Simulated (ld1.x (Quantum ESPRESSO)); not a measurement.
**Pseudopotential generation for europium: TM, PBE**

Task: generate the file, and judge it by its errors in other configurations, its logarithmic derivatives, its ghosts and its cutoff.

Method: ld1.x (Quantum ESPRESSO) 7.5, PBE, scalar-relativistic.

**1. Settings**

Typed settings, in words:

| Quantity | Value |
| --- | --- |
| element | europium (Eu, Z = 63) |
| type | norm-conserving Troullier–Martins (Kleinman–Bylander form) |
| frozen core | [Xe] |
| valence charge | 9 |
| reference configuration | 4f7 5d0.5 6s1.5 6p0 |
| partial waves | 6s (bound): rc 3.85 bohr; 6p (bound, empty): rc 3.75 bohr; 5d (bound): rc 3.85 bohr; 4f (bound): rc 1.25 bohr |
| local potential | the f channel |
| core correction | Bessel-smoothed model core inside 1.30 bohr |

An earlier all-electron run gives the scale for the radii.

All-electron outer shells of the reference configuration (PBE, scalar-relativistic, ld1.x):

```csv
shell,level (eV),outermost node (bohr),outermost maximum (bohr)
5s,-44.07,0.67,1.23
5p,-23.22,0.72,1.41
6s,-3.43,1.67,3.65
4f,-2.17,–,0.60
5d,-1.26,0.82,2.19
6p,-1.11,2.03,5.05
```

**2. Generating the potential**

The input, Eu.in:

```
 &input
   title='Eu', zed=63., rel=1, dft='PBE', iswitch=3,
   config='[Xe] 4f7 5d0.5 6s1.5 6p0',
   nld=4, rlderiv=4.20, eminld=-2.0, emaxld=5.0, deld=0.02
 /
 &inputp
   pseudotype=2, tm=.true., lloc=3,
   nlcc=.true., new_core_ps=.true., rcore=1.30,
   file_pseudopw='Eu.UPF', file_wfcaegen='ae.wfc', file_wfcncgen='nc.wfc', file_beta='beta', file_chi='chi'
 /
4
6S  1  0   1.50   0.00  3.85  3.85  0.0
6P  2  1   0.00   0.00  3.75  3.75  0.0
5D  3  2   0.50   0.00  3.85  3.85  0.0
4F  4  3   7.00   0.00  1.25  1.25  0.0
 &test
   configts(1)='4f7 5d0.5 6s1.5 6p0'
 /
```

On the command line:

```bash
$ ld1.x < Eu.in > Eu.out
```

What the program wrote to Eu.out (without the banner and most projector matrices):

```text
     Program LD1 v.7.5
     --------------------------- All-electron run ----------------------------

     Eu
     scalar relativistic calculation

     atomic number is 63.00
     dft =PBE   lsd =0 sic =0 latt =0  beta=0.20 tr2=1.0E-14
     Exchange-correlation= PBE
                           (   1   4   3   4   0   0   0)
     mesh =1261 r(mesh) = 100.16965 a.u. xmin = -7.00 dx = 0.01250
     1 Ry =  13.60569312 eV, c = 137.03599908

     n l     nl                  e(Ry)          e(Ha)          e(eV)
     1 0     1S 1( 2.00)     -3555.1995     -1777.5998    -48370.9538
     2 0     2S 1( 2.00)      -583.7726      -291.8863     -7942.6307
     2 1     2P 1( 6.00)      -520.0803      -260.0401     -7076.0526
     3 0     3S 1( 2.00)      -128.4328       -64.2164     -1747.4173
     3 1     3P 1( 6.00)      -108.6147       -54.3073     -1477.7777
     4 0     4S 1( 2.00)       -25.4658       -12.7329      -346.4796
     4 1     4P 1( 6.00)       -18.9477        -9.4738      -257.7964
     3 2     3D 1(10.00)       -82.1344       -41.0672     -1117.4960
     5 0     5S 1( 2.00)        -3.2392        -1.6196       -44.0715
     5 1     5P 1( 6.00)        -1.7067        -0.8534       -23.2212
     4 2     4D 1(10.00)        -9.8703        -4.9352      -134.2924
     4 3     4F 1( 7.00)        -0.1596        -0.0798        -2.1717
     5 2     5D 1( 0.50)        -0.0928        -0.0464        -1.2623
     6 0     6S 1( 1.50)        -0.2522        -0.1261        -3.4311
     6 1     6P 1( 0.00)        -0.0819        -0.0410        -1.1149

     final scf error:  2.2E-15 reached in  33 iterations

     Etot =  -21688.056553 Ry,  -10844.028277 Ha, -295081.041895 eV

     Ekin =   23237.036118 Ry,   11618.518059 Ha,  316155.982509 eV
     Encl =  -52867.762644 Ry,  -26433.881322 Ha, -719302.554638 eV
     Eh   =    8426.713213 Ry,    4213.356607 Ha,  114651.274018 eV
     Exc  =    -484.043240 Ry,    -242.021620 Ha,   -6585.743784 eV

     normalization and overlap integrals

     s(1S/1S) =  1.000000  <r> =   0.0223  <r2> =    0.0007  r(max) =   0.0142
     s(2S/2S) =  1.000000  <r> =   0.0951  <r2> =    0.0107  r(max) =   0.0806
     s(2P/2P) =  1.000000  <r> =   0.0839  <r2> =    0.0086  r(max) =   0.0652
     s(3S/3S) =  1.000000  <r> =   0.2495  <r2> =    0.0711  r(max) =   0.2275
     s(3P/3P) =  1.000000  <r> =   0.2480  <r2> =    0.0713  r(max) =   0.2247
     s(4S/4S) =  1.000000  <r> =   0.5660  <r2> =    0.3615  r(max) =   0.5256
     s(4P/4P) =  1.000000  <r> =   0.5993  <r2> =    0.4085  r(max) =   0.5526
     s(3D/3D) =  1.000000  <r> =   0.2259  <r2> =    0.0600  r(max) =   0.1839
     s(5S/5S) =  1.000000  <r> =   1.3820  <r2> =    2.1512  r(max) =   1.2298
     s(5P/5P) =  1.000000  <r> =   1.6342  <r2> =    3.0444  r(max) =   1.4111
     s(4D/4D) =  1.000000  <r> =   0.6540  <r2> =    0.4965  r(max) =   0.5737
     s(4F/4F) =  1.000001  <r> =   0.9832  <r2> =    1.3773  r(max) =   0.5956
     s(5D/5D) =  1.000000  <r> =   3.5716  <r2> =   16.4798  r(max) =   2.1855
     s(6S/6S) =  1.000000  <r> =   4.3428  <r2> =   21.5159  r(max) =   3.6487
     s(6P/6P) =  1.000000  <r> =   6.2549  <r2> =   45.2633  r(max) =   5.0499

     ------------------------ End of All-electron run ------------------------

     --------------------- Generating NC pseudopotential ---------------------

      Generating local pot.: lloc=3, matching radius rcloc =   1.2500

      Computing core charge for nlcc:

       r > 1.31 : true rho core
      Core charge pseudized with two Bessel functions
      Integrated core pseudo-charge :  13.42

      Wfc   6S  rcut= 3.884  Using Troullier-Martins method

      Wfc   6P  rcut= 3.788  Using Troullier-Martins method

      Wfc   5D  rcut= 3.884  Using Troullier-Martins method

     ------------------- End of pseudopotential generation -------------------

     [... the all-electron block is printed once more ...]


     Computing logarithmic derivative in   4.21283
     Computing logarithmic derivative in   4.21283
     Computing the partial wave expansion
     R is outside the sphere for l=    0 j= 0.00
     R is outside the sphere for l=    1 j= 0.00
     R is outside the sphere for l=    2 j= 0.00
       no projector for channel:   3

     ---------------------- Testing the pseudopotential ----------------------

     Eu
     scalar relativistic calculation

     atomic number is 63.00   valence charge is  9.00
     dft =PBE   lsd =0 sic =0 latt =0  beta=0.20 tr2=1.0E-14
     mesh =1261 r(mesh) = 100.16965 xmin = -7.00 dx = 0.01250

     n l     nl             e AE (Ry)        e PS (Ry)    De AE-PS (Ry)
     4 3     4F   1( 7.00)       -0.15962       -0.15961       -0.00001
     3 2     5D   1( 0.50)       -0.09278       -0.09278       -0.00000
     1 0     6S   1( 1.50)       -0.25218       -0.25218        0.00000
     2 1     6P   1( 0.00)       -0.08195       -0.08195       -0.00000

     eps = 7.6E-15  iter = 31

     Etot =  -21688.056553 Ry,  -10844.028277 Ha, -295081.041895 eV
     Etotps =   -72.614593 Ry,     -36.307296 Ha,    -987.971866 eV

     Ekin =     186.797984 Ry,      93.398992 Ha,    2541.516047 eV
     Encl =    -280.633204 Ry,    -140.316602 Ha,   -3818.209255 eV
     Ehrt =      54.829806 Ry,      27.414903 Ha,     745.997508 eV
     Ecxc =     -34.104572 Ry,     -17.052286 Ha,    -464.016337 eV
     (Ecc =     -17.697467 Ry,      -8.848733 Ha,    -240.786304 eV)
     Epseu=       0.495393 Ry,       0.247697 Ha,       6.740172 eV

     ---------------------- End of pseudopotential test ----------------------
```

Wall time 2.6 s (1 thread of Neoverse-V1, shared host). (Generation and the later configuration tests together.)

Partial waves on a coarse radial grid (AE all-electron, PS pseudo):

| r (bohr) | 6p AE | 6p PS | 6s AE | 6s PS |
| --- | --- | --- | --- | --- |
| 0.192 | -0.0634 | 0.0015 | -0.1001 | 0.0127 |
| 0.385 | 0.0771 | 0.0059 | 0.1273 | 0.0260 |
| 0.578 | 0.0691 | 0.0130 | 0.0755 | 0.0408 |
| 0.770 | -0.0366 | 0.0226 | -0.1116 | 0.0576 |
| 0.962 | -0.1250 | 0.0344 | -0.2246 | 0.0772 |
| 1.155 | -0.1660 | 0.0480 | -0.2350 | 0.1008 |
| 1.348 | -0.1647 | 0.0632 | -0.1731 | 0.1289 |
| 1.540 | -0.1345 | 0.0796 | -0.0744 | 0.1621 |
| 1.732 | -0.0874 | 0.0973 | 0.0361 | 0.2009 |
| 1.925 | -0.0319 | 0.1164 | 0.1438 | 0.2451 |
| 2.118 | 0.0259 | 0.1371 | 0.2402 | 0.2933 |
| 2.310 | 0.0823 | 0.1598 | 0.3215 | 0.3432 |
| 2.502 | 0.1354 | 0.1849 | 0.3877 | 0.3922 |
| 2.695 | 0.1846 | 0.2126 | 0.4398 | 0.4373 |
| 2.888 | 0.2290 | 0.2425 | 0.4789 | 0.4753 |
| 3.080 | 0.2685 | 0.2736 | 0.5066 | 0.5042 |
| 3.272 | 0.3033 | 0.3046 | 0.5247 | 0.5237 |
| 3.465 | 0.3337 | 0.3339 | 0.5347 | 0.5345 |
| 3.658 | 0.3598 | 0.3598 | 0.5378 | 0.5378 |
| 3.850 | 0.3816 | 0.3816 | 0.5351 | 0.5351 |
| 4.043 | 0.3996 | 0.3996 | 0.5275 | 0.5275 |
| 4.235 | 0.4137 | 0.4137 | 0.5160 | 0.5160 |
| 4.428 | 0.4244 | 0.4244 | 0.5010 | 0.5010 |
| 4.620 | 0.4318 | 0.4318 | 0.4837 | 0.4837 |
| 4.812 | 0.4362 | 0.4362 | 0.4643 | 0.4643 |
| 5.005 | 0.4380 | 0.4380 | 0.4435 | 0.4435 |

**3. Transferability test**

The input, Eu.test.in:

```
 &input
   title='Eu', zed=63., rel=1, dft='PBE', iswitch=2,
   config='[Xe] 4f7 5d0.5 6s1.5 6p0'
 /
 &test
   file_pseudo='Eu.UPF', nconf=8,
   configts(1)='4f7 5d0.5 6s1.5 6p0',
   configts(2)='4f7 5d0 6s2 6p0',
   configts(3)='4f7 5d0 6s1 6p0',
   configts(4)='4f7 5d0 6s0 6p0',
   configts(5)='4f7 5d1 6s1 6p0',
   configts(6)='4f8 5d0 6s0 6p0',
   configts(7)='4f6 5d0 6s0 6p0',
   configts(8)='4f7 5d0 6s1 6p1'
 /
```

On the command line:

```bash
$ ld1.x < Eu.test.in > Eu.test.out
```

Eu.test.out, the pseudopotential blocks, each with the warnings that came before it:

```text
     ---------------------- Testing the pseudopotential ----------------------

     Eu
     scalar relativistic calculation

     atomic number is 63.00   valence charge is  9.00
     dft =PBE   lsd =0 sic =0 latt =0  beta=0.20 tr2=1.0E-14
     mesh =1261 r(mesh) = 100.16965 xmin = -7.00 dx = 0.01250

     n l     nl             e AE (Ry)        e PS (Ry)    De AE-PS (Ry)
     4 3     4F   1( 7.00)       -0.15962       -0.15961       -0.00001
     3 2     5D   1( 0.50)       -0.09278       -0.09278       -0.00000
     1 0     6S   1( 1.50)       -0.25218       -0.25218        0.00000
     2 1     6P   1( 0.00)       -0.08195       -0.08195       -0.00000

     eps = 2.2E-15  iter = 33

     Etot =  -21688.056553 Ry,  -10844.028277 Ha, -295081.041895 eV
     Etotps =   -72.614593 Ry,     -36.307297 Ha,    -987.971871 eV

     Ekin =     186.797984 Ry,      93.398992 Ha,    2541.516051 eV
     Encl =    -280.633205 Ry,    -140.316602 Ha,   -3818.209266 eV
     Ehrt =      54.829806 Ry,      27.414903 Ha,     745.997510 eV
     Ecxc =     -34.104572 Ry,     -17.052286 Ha,    -464.016338 eV
     (Ecc =     -17.697467 Ry,      -8.848733 Ha,    -240.786304 eV)
     Epseu=       0.495393 Ry,       0.247697 Ha,       6.740172 eV

     ---------------------- End of pseudopotential test ----------------------

     ---------------------- Testing the pseudopotential ----------------------

     Eu
     [...]
     n l     nl             e AE (Ry)        e PS (Ry)    De AE-PS (Ry)
     4 3     4F   1( 7.00)       -0.19965       -0.20430        0.00465
     3 2     5D   1( 0.00)       -0.11443       -0.11456        0.00014
     1 0     6S   1( 2.00)       -0.26626       -0.26592       -0.00034
     2 1     6P   1( 0.00)       -0.08792       -0.08734       -0.00057

     eps = 8.1E-15  iter = 34

     Etot =  -21688.134426 Ry,  -10844.067213 Ha, -295082.101416 eV
     Etotps =   -72.692407 Ry,     -36.346203 Ha,    -989.030581 eV
     dEtot_ae =      -0.077873 Ry
     dEtot_ps =      -0.077814 Ry,   Delta E=      -0.000060 Ry

     [...]
     ---------------------- End of pseudopotential test ----------------------

     ---------------------- Testing the pseudopotential ----------------------

     Eu
     [...]
     n l     nl             e AE (Ry)        e PS (Ry)    De AE-PS (Ry)
     4 3     4F   1( 7.00)       -0.65419       -0.65474        0.00055
     3 2     5D   1( 0.00)       -0.52385       -0.52383       -0.00002
     1 0     6S   1( 1.00)       -0.62670       -0.62740        0.00071
     2 1     6P   1( 0.00)       -0.39243       -0.39215       -0.00028

     eps = 2.6E-15  iter = 22

     Etot =  -21687.692061 Ry,  -10843.846031 Ha, -295076.082731 eV
     Etotps =   -72.250024 Ry,     -36.125012 Ha,    -983.011654 eV
     dEtot_ae =       0.364492 Ry
     dEtot_ps =       0.364569 Ry,   Delta E=      -0.000077 Ry

     [...]
     ---------------------- End of pseudopotential test ----------------------

     Warning: n=2, l=1 expected 0 nodes, found 2
     ---------------------- Testing the pseudopotential ----------------------

     Eu
     [...]
     n l     nl             e AE (Ry)        e PS (Ry)    De AE-PS (Ry)
     4 3     4F   1( 7.00)       -1.18690       -1.19980        0.01289  !
     3 2     5D   1( 0.00)       -1.00115       -1.01152        0.01036  !
     1 0     6S   1( 0.00)       -1.02646       -1.04133        0.01487  !
     2 1     6P   1( 0.00)       -0.72712       -0.76796        0.04084  !

     eps = 7.3E-15  iter = 19

     Etot =  -21686.866256 Ry,  -10843.433128 Ha, -295064.847080 eV
     Etotps =   -71.418773 Ry,     -35.709387 Ha,    -971.701915 eV
     dEtot_ae =       1.190297 Ry
     dEtot_ps =       1.195820 Ry,   Delta E=      -0.005523 Ry

     [...]
     ---------------------- End of pseudopotential test ----------------------

     ---------------------- Testing the pseudopotential ----------------------

     Eu
     [...]
     n l     nl             e AE (Ry)        e PS (Ry)    De AE-PS (Ry)
     4 3     4F   1( 7.00)       -0.13039       -0.12639       -0.00400
     3 2     5D   1( 1.00)       -0.07829       -0.07826       -0.00003
     1 0     6S   1( 1.00)       -0.24265       -0.24304        0.00039
     2 1     6P   1( 0.00)       -0.07912       -0.07962        0.00050

     eps = 4.8E-15  iter = 29

     Etot =  -21687.975562 Ry,  -10843.987781 Ha, -295079.939950 eV
     Etotps =   -72.533442 Ry,     -36.266721 Ha,    -986.867754 eV
     dEtot_ae =       0.080991 Ry
     dEtot_ps =       0.081151 Ry,   Delta E=      -0.000160 Ry

     [...]
     ---------------------- End of pseudopotential test ----------------------

     BEWARE! Errors in PS-KS equations
     Warning: n=1, l=0 expected 0 nodes, found 4
     Warning: n=3, l=2 expected 0 nodes, found 2
     Warning: n=4, l=3 expected 0 nodes, found 1
     ---------------------- Testing the pseudopotential ----------------------

     Eu
     [...]
     n l     nl             e AE (Ry)        e PS (Ry)    De AE-PS (Ry)
     4 3     4F   1( 8.00)       -0.25317       -0.00000       -0.25317  !
     3 2     5D   1( 0.00)       -0.37376       -0.37376        0.00000
     1 0     6S   1( 0.00)       -0.53185       -0.53185        0.00000
     2 1     6P   1( 0.00)       -0.32737       -0.32737        0.00000

     eps = 8.3E-15  iter = 45

     Etot =  -21687.550412 Ry,  -10843.775206 Ha, -295074.155500 eV
     Etotps =   -34.211127 Ry,     -17.105563 Ha,    -465.466094 eV
     dEtot_ae =       0.506141 Ry
     dEtot_ps =      38.403466 Ry,   Delta E=     -37.897326 Ry

     [...]
     ---------------------- End of pseudopotential test ----------------------

     ---------------------- Testing the pseudopotential ----------------------

     Eu
     [...]
     n l     nl             e AE (Ry)        e PS (Ry)    De AE-PS (Ry)
     4 3     4F   1( 6.00)       -2.43265       -2.66265        0.23000  !
     3 2     5D   1( 0.00)       -1.80639       -1.86718        0.06079  !
     1 0     6S   1( 0.00)       -1.63452       -2.07618        0.44166  !
     2 1     6P   1( 0.00)       -1.24859       -1.24859        0.00000

     eps = 1.7E-15  iter = 12

     Etot =  -21685.072764 Ry,  -10842.536382 Ha, -295040.445375 eV
     Etotps =   -69.516864 Ry,     -34.758432 Ha,    -945.825113 eV
     dEtot_ae =       2.983789 Ry
     dEtot_ps =       3.097730 Ry,   Delta E=      -0.113940 Ry

     [...]
     ---------------------- End of pseudopotential test ----------------------

     ---------------------- Testing the pseudopotential ----------------------

     Eu
     [...]
     n l     nl             e AE (Ry)        e PS (Ry)    De AE-PS (Ry)
     4 3     4F   1( 7.00)       -0.29615       -0.30364        0.00749  !
     3 2     5D   1( 0.00)       -0.18669       -0.18846        0.00178
     1 0     6S   1( 1.00)       -0.32010       -0.32056        0.00046
     2 1     6P   1( 1.00)       -0.13127       -0.13043       -0.00085

     eps = 4.9E-16  iter = 36

     Etot =  -21687.950856 Ry,  -10843.975428 Ha, -295079.603810 eV
     Etotps =   -72.508029 Ry,     -36.254014 Ha,    -986.521987 eV
     dEtot_ae =       0.105697 Ry
     dEtot_ps =       0.106564 Ry,   Delta E=      -0.000867 Ry

     [...]
     ---------------------- End of pseudopotential test ----------------------
```

1 test gave no usable energy difference (4f8 5d0 6s0 6p0).

The tests as a table, with energies relative to 4f7 5d0.5 6s1.5 6p0. A star marks tests that logged a warning.

```csv
valence configuration,charge,ΔE all-electron (eV),error AE − PS (meV)
4f7 5d0 6s2 6p0,0,-1.060,-0.8
4f7 5d0 6s1 6p0,+1,4.959,-1.0
4f7 5d0 6s0 6p0 *,+2,16.195,-75
4f7 5d1 6s1 6p0,0,1.102,-2.2
4f6 5d0 6s0 6p0,+3,40.597,-1550
4f7 5d0 6s1 6p1,0,1.438,-12
```

**4. Logarithmic derivatives**

Taken from the files of the generation run. The phase is arctan(r·u′/u) with u = r·R, unwrapped, with energies in Ry. A pole is an energy at which the radial function vanishes at the test radius. The pseudo phase is shifted by a multiple of π to meet the all-electron one at the reference energy. Levels narrower than the energy grid can be missing from the poles. The last column is the largest difference on the grid between −1 and +1 Ry.

| channel | radius (bohr) | reference (Ry) | poles AE | poles PS | window around the reference with phases within 0.05 rad (Ry) | largest difference near zero (rad) |
| --- | --- | --- | --- | --- | --- | --- |
| s | 4.21 | -0.25 | 0.44, 3.80 | 0.33, 1.05, 4.63 | below 0.4 | 2.914 |
| p | 4.21 | -0.08 | -1.70, 1.10, 4.68 | 0.84, 2.74 | -1.6 to 0.6 | 0.077 |
| d | 4.21 | -0.09 | 0.13, 2.41 | 0.14, 2.59 | below 0.8 | 0.070 |
| f | 4.21 | -0.16 | -0.14, 1.73, 4.46 | -0.14, 1.75, 4.59 | below 2.6 | 0.014 |

Phases (rad) along the scan:

| E (Ry) | s AE | s PS | f AE | f PS |
| --- | --- | --- | --- | --- |
| -2.00 | 1.379 | 1.378 | 1.416 | 1.416 |
| -1.52 | 1.339 | 1.337 | 1.398 | 1.398 |
| -1.04 | 1.254 | 1.252 | 1.371 | 1.371 |
| -0.56 | 0.927 | 0.922 | 1.326 | 1.326 |
| -0.08 | -1.157 | -1.163 | -1.852 | -1.852 |
| 0.40 | -1.558 | -1.611 | -2.124 | -2.123 |
| 0.88 | -1.692 | -4.606 | -3.762 | -3.748 |
| 1.36 | -1.865 | -4.801 | -4.569 | -4.564 |
| 1.84 | -2.770 | -4.939 | -4.742 | -4.737 |
| 2.32 | -4.365 | -5.406 | -4.888 | -4.875 |
| 2.80 | -4.582 | -7.329 | -5.492 | -5.330 |
| 3.28 | -4.661 | -7.675 | -7.535 | -7.463 |
| 3.76 | -4.709 | -7.772 | -7.752 | -7.732 |
| 4.24 | -4.749 | -7.823 | -7.829 | -7.815 |
| 4.72 | -4.793 | -7.861 | -7.881 | -7.867 |

**5. Plane-wave convergence, by spherical Bessel functions**

This step uses the generator's waves and projectors in a separate script. Basis: spherical Bessel functions vanishing at 20 bohr, q² up to the cutoff; potential fixed at the reference.

All-electron valence levels (Ry): 6s -0.2522, 6p -0.0819, 5d -0.0928, 4f -0.1596. The lowest levels of each channel (Ry) by cutoff; the last column sums, over occupied levels, occupation times the distance from the level at 400 Ry. A positive value at high cutoff is not a bound level.

| cutoff (Ry) | s #1 | s #2 | s #3 | p #1 | p #2 | p #3 | d #1 | d #2 | f #1 | Σ f·Δε (mRy) |
| --- | --- | --- | --- | --- | --- | --- | --- | --- | --- | --- |
| 8 | -19.2542 | -0.2520 | -0.0014 | -3.0708 | -0.0818 | 0.0447 | -0.0814 | 0.0475 | 0.0876 | 1736.4 |
| 25 | -42.9251 | -1.2377 | -0.2522 | -18.1173 | -0.0819 | 0.0445 | -0.0928 | 0.0458 | 0.0876 | 1730.4 |
| 50 | -54.4175 | -7.0631 | -0.2522 | -32.0155 | -0.4699 | -0.0819 | -0.0928 | 0.0458 | 0.0876 | 1730.4 |
| 100 | -57.4230 | -14.7379 | -0.2522 | -39.1054 | -2.5514 | -0.0819 | -4.8521 | -0.0928 | 0.0875 | 1730.0 |
| 180 | -57.5073 | -16.4566 | -0.2522 | -39.6091 | -3.6345 | -0.0819 | -7.4885 | -0.0928 | -0.1365 | 161.8 |
| 230 | -57.5113 | -16.4635 | -0.2522 | -39.6103 | -3.6542 | -0.0819 | -7.5177 | -0.0928 | -0.1589 | 5.0 |
| 400 | -57.5130 | -16.4679 | -0.2522 | -39.6129 | -3.6556 | -0.0819 | -7.5191 | -0.0928 | -0.1596 | 0.0 |

The sum stays within 10 mRy from 230 Ry and within 1 mRy only somewhere over 300 Ry. The sum leaves out empty levels, which can need more. Ghost test: ghost states, bound below the all-electron valence or empty levels of the same l: s at -782.5 eV, p at -539.0 eV, s at -224.1 eV, d at -102.3 eV, p at -49.7 eV.

**6. Summary of results**

| quantity | value |
| --- | --- |
| cutoffs for 10 and 1 mRy, occupied levels | 230 Ry and over 300 Ry |
| bound ghosts | s at -782.50 eV, p at -538.96 eV, s at -224.06 eV, d at -102.30 eV and 1 more |
| largest test error (AE − PS) | -1550 meV, for 4f6 5d0 6s0 6p0 (1 test unsolved) |
| largest phase difference near zero energy, channels read | 2.914 rad |

It has a bound ghost (s, p, d), a state that the atom doesn't have, and that rules the file out. By total energies transferability is poor: the largest error is 1550 meV on 40.6 eV, for 4f6 5d0 6s0 6p0. Of the tests 1 gave no usable energy difference, which is a warning in itself. The potential is very hard: the looser tolerance needs 230 Ry. The tighter tolerance needs over 300 Ry, and converged work needs a cutoff nearer that. The slowest occupied level is 4f: taken alone it needs 230 Ry to come within 1 mRy, against 12 Ry for 5d. Of the channels read, s scatters worst near zero energy, by up to 2.91 rad. A step near π is an extra or missing state, not a misfit of shape. The pseudo curves have a pole with no partner nearby in the atom's: s at 1.05 Ry. At positive energy that is a spurious or a displaced resonance.
